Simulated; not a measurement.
# Zr2SiPbSe2: a short molecular-dynamics run

Aim: set Zr2SiPbSe2 (a defect cell, 6 atoms, not relaxed) in motion for 60 steps of 1 fs under a Langevin thermostat at 1200 K, and see how temperature, energy and positions respond.

Program: an electronic-structure code. Level of theory: DFT PBE, plane waves, PAW, scalar-relativistic, no spin polarisation. These are calculated values, not measurements.

### Step 1. The system as given

The cell holds 6 atoms (PbSe2SiZr2): a = 3.758 Å, b = 3.998 Å, c = 8.373 Å, α = 88.08°, β = 88.68°, γ = 90.32°.

Coordinates:

```
CELL_PARAMETERS angstrom
3.75810 -0.01119 0.04265
-0.01119 3.99701 0.06395
0.09839 0.14752 8.37115
ATOMIC_POSITIONS crystal
Pb 0.94655 0.96184 0.02578
Si 0.50411 0.55388 0.00806
Se 0.59152 0.01977 0.61913
Se 0.95974 0.48661 0.39568
Zr 0.53596 0.02148 0.28613
Zr 0.02932 0.47905 0.73995
```

### Step 2. Dynamics

input.yaml reads:

```yaml
crystal:
  lattice:
    - [3.758096, -0.011193, 0.042653]
    - [-0.011193, 3.997012, 0.063948]
    - [0.098394, 0.147518, 8.371146]
  atoms:
    - { symbol: Pb, position: [0.946551, 0.961842, 0.025779] }
    - { symbol: Si, position: [0.504109, 0.553879, 0.008058] }
    - { symbol: Se, position: [0.591525, 0.019771, 0.619127] }
    - { symbol: Se, position: [0.959743, 0.48661, 0.395679] }
    - { symbol: Zr, position: [0.535961, 0.021478, 0.286135] }
    - { symbol: Zr, position: [0.029318, 0.479048, 0.739949] }
kpoints:
  mp_grid: { grid: [4, 4, 2] }
magnetization:
  spin_polarized: false
scf:
  occupations: { method: fermi_dirac, width: 0.05 }
hamiltonian:
  pseudopotentials: { kind: paw }
  xc: pbe
basis:
  ecutwfc: 420
md:
  timestep: 1.0
  n_steps: 60
  ensemble: nvt_langevin
  temperature: 1200.0
  initial_velocities: maxwell_boltzmann
  seed: 843440
```

On the command line:

```console
> dft run input.yaml --threads 2 --pin off --max-ram 2560MiB --backend cpu --events-out ev --progress --plain --runs-dir out
```

The program printed, shortened:

```text
Warning: md: disabling space-group detection — thermal motion breaks the input geometry's symmetry, so no spatial operation reduces the k-mesh or symmetrises the density; time reversal is kept, so that k and −k are solved as one point where they differ and the mesh holds both, and exact [...]
Warning: RAYON_NUM_THREADS=2 ignored (pool sized by the plan → 2); use --threads N
[...]
Pseudopotentials: kind: paw
Pseudopotential: Pb, paw, valence charge 14, recommended cutoff 420 eV (normal), Pb.paw
Pseudopotential: Si, paw, valence charge 4, recommended cutoff 420 eV (normal), Si.paw
Pseudopotential: Se, paw, valence charge 16, recommended cutoff 420 eV (normal), Se.paw
Pseudopotential: Zr, paw, valence charge 12, recommended cutoff 420 eV (normal), Zr.paw
Functional definition: PBE
[...]
Crystal: 6 atoms, lattice volume = 125.691 Å³
Basis set: ecut = 420 eV, 2449 PW (Γ), exchange–correlation on 54×54×120 points (8 copies of the dense FFT grid, shifted against one another)
Bands: 45, of which v1, the nominal top of the filled ones, is band 37 counted from 1 (36 counted from 0)
Symmetry: 1 space group operations
k-points: 20 of 32 (time reversal used)
[...]
SCF iter   1: F=—  HF=-31850.882552 eV  |F-HF|=—  |Δ(HF+E_count)|=         —  Δρ=3.94e-3  dr2=1.30e-2  ethr=1.77e-3  ⟨swp⟩=7.7  Hψ=3966  notcnv=0
[...]
md step     0: t =     0.00 fs  T =  1000.0 K  F+E_penalty+E_count = -31850.88697072 eV  E_kin = 0.775560 eV  (10 SCF iters)
[...]
md step     1: t =     1.00 fs  T =   855.7 K  F+E_penalty+E_count = -31850.86956456 eV  E_kin = 0.663609 eV  (8 SCF iters)
[...]
SCF iter   5: F=—  HF=-31850.858560 eV  |F-HF|=—  |Δ(HF+E_count)|=   2.35e-6  Δρ=1.34e-5  dr2=7.10e-7  ethr=8.90e-9  ⟨swp⟩=2.0  Hψ=1200  notcnv=0
```

### Step 3. The output, continued

The log, continued, shortened:

```text
SCF iter   6: F=—  HF=-31850.858559 eV  |F-HF|=—  |Δ(HF+E_count)|=   1.11e-7  Δρ=6.54e-6  dr2=1.74e-7  ethr=9.59e-10  ⟨swp⟩=2.0  Hψ=1603  notcnv=0
[...]
md step     2: t =     2.00 fs  T =  1015.2 K  F+E_penalty+E_count = -31850.85855944 eV  E_kin = 0.787360 eV  (8 SCF iters)
[...]
md step    16: t =    16.00 fs  T =  1714.5 K  F+E_penalty+E_count = -31851.32993758 eV  E_kin = 1.329676 eV  (6 SCF iters)
[...]
md step    30: t =    30.00 fs  T =  1991.7 K  F+E_penalty+E_count = -31851.79960193 eV  E_kin = 1.544681 eV  (7 SCF iters)
[...]
md step    44: t =    44.00 fs  T =  1814.3 K  F+E_penalty+E_count = -31851.66024994 eV  E_kin = 1.407097 eV  (5 SCF iters)
[...]
md step    58: t =    58.00 fs  T =  2220.5 K  F+E_penalty+E_count = -31851.41333236 eV  E_kin = 1.722105 eV  (5 SCF iters)
md step    59: t =    59.00 fs  T =  2465.5 K  F+E_penalty+E_count = -31851.41019411 eV  E_kin = 1.912124 eV  (5 SCF iters)
[...]
md step    60: t =    60.00 fs  T =  2422.1 K  F+E_penalty+E_count = -31851.40718442 eV  E_kin = 1.878497 eV  (8 SCF iters)
SCF converged after 8 iterations
Free energy (F): -31851.407184 eV
[...]
E sigma→0 (E₀):  -31851.401074 eV
Entropy (-TS):   -0.012220 eV (-2.037 meV/atom)
Fermi energy:    13.125210 eV
[...]
--- Forces (eV/Å), atoms counted from 1 ---
  atom   1  Pb    -1.99941240    -1.89263595    -0.33368915
  atom   2  Si     1.51047428     1.83666587    -0.48330241
  atom   3  Se    -0.71407302    -0.21646733    -0.02111096
  atom   4  Se    -0.77321004    -1.25278786     0.68354067
  atom   5  Zr     2.49302903     0.41379315     1.33191924
  atom   6  Zr    -0.51680024     1.11144695    -1.17736475
[...]
--- MD trajectory: 60 steps, t = 0.0 → 60.0 fs ---
  final state: T = 2422.1 K   F+E_penalty+E_count = -31851.40718442 eV   E_kin = 1.878497 eV
```

Wall time 7.1 min (2 threads of an Arm CPU, shared host); peak memory 0.48 GiB.

### Step 4. Frames and traces

One step in 3; energies are changes from step 0; msd is the mean square displacement from the start, the centre of mass held:

```
time (fs)  T (K)  potential energy change (meV/atom)  msd Si (Å²)  msd Zr (Å²)  msd Se (Å²)  msd Pb (Å²)
      0.0   1000                                 0.0        0.000        0.000        0.000        0.000
      3.0   1109                                 6.2        0.000        0.000        0.000        0.000
      6.0   1357                                 6.6        0.001        0.001        0.002        0.000
      9.0   1400                               -10.3        0.002        0.003        0.004        0.001
     12.0   1440                               -37.1        0.005        0.005        0.006        0.001
     15.0   1677                               -64.7        0.012        0.008        0.008        0.002
     18.0   1683                               -90.6        0.024        0.011        0.010        0.003
     21.0   1632                              -113.1        0.041        0.015        0.012        0.004
     24.0   1771                              -130.6        0.063        0.020        0.014        0.006
     27.0   1930                              -143.2        0.088        0.025        0.017        0.008
     30.0   1992                              -152.1        0.116        0.031        0.020        0.010
     33.0   1903                              -155.5        0.143        0.038        0.023        0.012
     36.0   1942                              -154.4        0.172        0.046        0.027        0.015
     39.0   1942                              -148.9        0.202        0.055        0.031        0.018
     42.0   2014                              -137.5        0.236        0.067        0.034        0.022
     45.0   1843                              -124.9        0.268        0.079        0.038        0.025
     48.0   1889                              -110.7        0.296        0.092        0.041        0.029
     51.0   2040                               -97.8        0.316        0.106        0.043        0.034
     54.0   2043                               -89.7        0.322        0.120        0.045        0.039
     57.0   2079                               -88.0        0.315        0.134        0.048        0.044
     60.0   2422                               -86.7        0.295        0.148        0.051        0.049
```

time (fs), T (K) and a bar:
```
      0.0       1000 
      3.0       1109 ##
      5.0       1223 #####
      8.0       1362 ########
     10.0       1261 ######
     13.0       1406 #########
     16.0       1714 ###############
     18.0       1683 ##############
     21.0       1632 #############
     23.0       1660 ##############
     26.0       1760 ################
     29.0       1889 ###################
     31.0       1890 ###################
     34.0       2009 #####################
     37.0       2029 ######################
     39.0       1942 ####################
     42.0       2014 #####################
     44.0       1814 #################
     47.0       1859 ##################
     50.0       2015 #####################
     52.0       2036 ######################
     55.0       2105 #######################
     57.0       2079 #######################
     60.0       2422 ##############################
```

### Step 5. Frames from the trajectory

Extended XYZ, with forces in eV/Å:

```xyz
6
Lattice="3.758 -0.011 0.043 -0.011 3.997 0.064 0.098 0.148 8.371" Properties=species:S:1:pos:R:3:forces:R:3 pbc="T T T" time_fs=8.0 T=1362 dE=-0.0189
Pb    3.569    3.835    0.325    3.812    2.731   -2.398
Si    1.860    2.222    0.141   -1.654   -3.345   -0.259
Se    2.293    0.121    5.249   -1.394   -0.677    0.626
Se    3.596    2.004    3.359    1.775    0.706   -0.099
Zr    2.023    0.117    2.365   -2.783   -0.086    1.982
Zr    0.208    2.008    6.240    0.245    0.671    0.148
6
Lattice="3.758 -0.011 0.043 -0.011 3.997 0.064 0.098 0.148 8.371" Properties=species:S:1:pos:R:3:forces:R:3 pbc="T T T" time_fs=15.0 T=1677 dE=-0.3882
Pb    3.598    3.839    0.320    2.490    1.804   -2.499
Si    1.799    2.155    0.146   -0.349   -2.331   -0.154
Se    2.303    0.089    5.280   -1.347   -0.475    0.349
Se    3.588    2.016    3.337    1.625    0.434   -0.073
Zr    1.990    0.102    2.324   -2.483   -0.032    2.352
Zr    0.238    1.996    6.244    0.065    0.600    0.025
6
Lattice="3.758 -0.011 0.043 -0.011 3.997 0.064 0.098 0.148 8.371" Properties=species:S:1:pos:R:3:forces:R:3 pbc="T T T" time_fs=22.0 T=1715 dE=-0.7185
Pb    3.629    3.842    0.309    1.266    0.969   -2.378
Si    1.740    2.048    0.153    0.575   -1.296   -0.083
Se    2.308    0.067    5.297   -1.275   -0.341    0.195
Se    3.599    2.031    3.325    1.387    0.175   -0.130
Zr    1.941    0.081    2.294   -1.832   -0.031    2.478
Zr    0.268    1.987    6.239   -0.121    0.523   -0.081
6
Lattice="3.758 -0.011 0.043 -0.011 3.997 0.064 0.098 0.148 8.371" Properties=species:S:1:pos:R:3:forces:R:3 pbc="T T T" time_fs=30.0 T=1992 dE=-0.9126
Pb    3.669    3.842    0.283    0.126    0.278   -2.053
Si    1.697    1.929    0.186    1.114   -0.357   -0.192
Se    2.309    0.042    5.306   -1.113   -0.184    0.132
Se    3.623    2.058    3.295    1.094   -0.128   -0.008
Zr    1.884    0.053    2.274   -0.918   -0.059    2.426
Zr    0.306    1.973    6.244   -0.302    0.451   -0.305
6
Lattice="3.758 -0.011 0.043 -0.011 3.997 0.064 0.098 0.148 8.371" Properties=species:S:1:pos:R:3:forces:R:3 pbc="T T T" time_fs=38.0 T=1923 dE=-0.9084
Pb    3.705    3.841    0.254   -0.865   -0.429   -1.782
Si    1.675    1.828    0.223    1.424    0.514   -0.446
Se    2.309    0.019    5.319   -0.984   -0.152    0.030
Se    3.661    2.082    3.259    0.709   -0.403    0.192
Zr    1.819    0.023    2.262    0.074   -0.086    2.454
Zr    0.335    1.933    6.247   -0.359    0.556   -0.448
6
Lattice="3.758 -0.011 0.043 -0.011 3.997 0.064 0.098 0.148 8.371" Properties=species:S:1:pos:R:3:forces:R:3 pbc="T T T" time_fs=45.0 T=1843 dE=-0.7495
Pb    3.732    3.838    0.226   -1.696   -1.199   -1.562
Si    1.669    1.731    0.247    1.671    1.427   -0.676
Se    2.304   -0.001    5.333   -0.917   -0.171   -0.030
Se    3.696    2.089    3.244    0.291   -0.587    0.290
Zr    1.746    0.008    2.261    1.012   -0.146    2.606
Zr    0.356    1.895    6.253   -0.361    0.676   -0.629
6
Lattice="3.758 -0.011 0.043 -0.011 3.997 0.064 0.098 0.148 8.371" Properties=species:S:1:pos:R:3:forces:R:3 pbc="T T T" time_fs=52.0 T=2036 dE=-0.5667
Pb    3.763    3.832    0.188   -2.241   -1.789   -1.187
Si    1.687    1.660    0.256    1.840    2.039   -0.740
Se    2.302   -0.010    5.334   -0.825   -0.212   -0.041
Se    3.730    2.095    3.233   -0.166   -0.821    0.431
Zr    1.678   -0.011    2.280    1.822   -0.047    2.361
Zr    0.383    1.864    6.257   -0.430    0.829   -0.824
6
Lattice="3.758 -0.011 0.043 -0.011 3.997 0.064 0.098 0.148 8.371" Properties=species:S:1:pos:R:3:forces:R:3 pbc="T T T" time_fs=60.0 T=2422 dE=-0.5202
Pb    3.789    3.820    0.133   -1.999   -1.893   -0.334
Si    1.757    1.639    0.242    1.510    1.837   -0.483
Se    2.300   -0.027    5.322   -0.714   -0.216   -0.021
Se    3.770    2.103    3.224   -0.773   -1.253    0.684
Zr    1.615   -0.044    2.327    2.493    0.414    1.332
Zr    0.402    1.820    6.267   -0.517    1.111   -1.177
```

### Step 6. What came out

```
                             quantity                                      value
                               length                           60 steps of 1 fs
     temperature, first and last step                            1000 and 2422 K
             temperature, second half           mean 2015 K, from 1814 to 2465 K
        potential energy, second half               -123 meV/atom from the start
mean square displacement, second half  Si 0.247, Zr 0.083, Se 0.037, Pb 0.027 Å²
```

In words: Against a set 1200 K the second half averages 2015 K with a spread of 148 K (in equilibrium 6 atoms would scatter by about 400 K, over a far longer run); the potential energy of that half lies 123 meV/atom under the start, and the run is not yet in equilibrium. No atom gets farther than 0.57 Å from its start, with the drift of the whole removed, against a typical spacing of 2.6 Å. A run of 60 fs with 6 atoms shows the motion but fixes no equilibrium value.
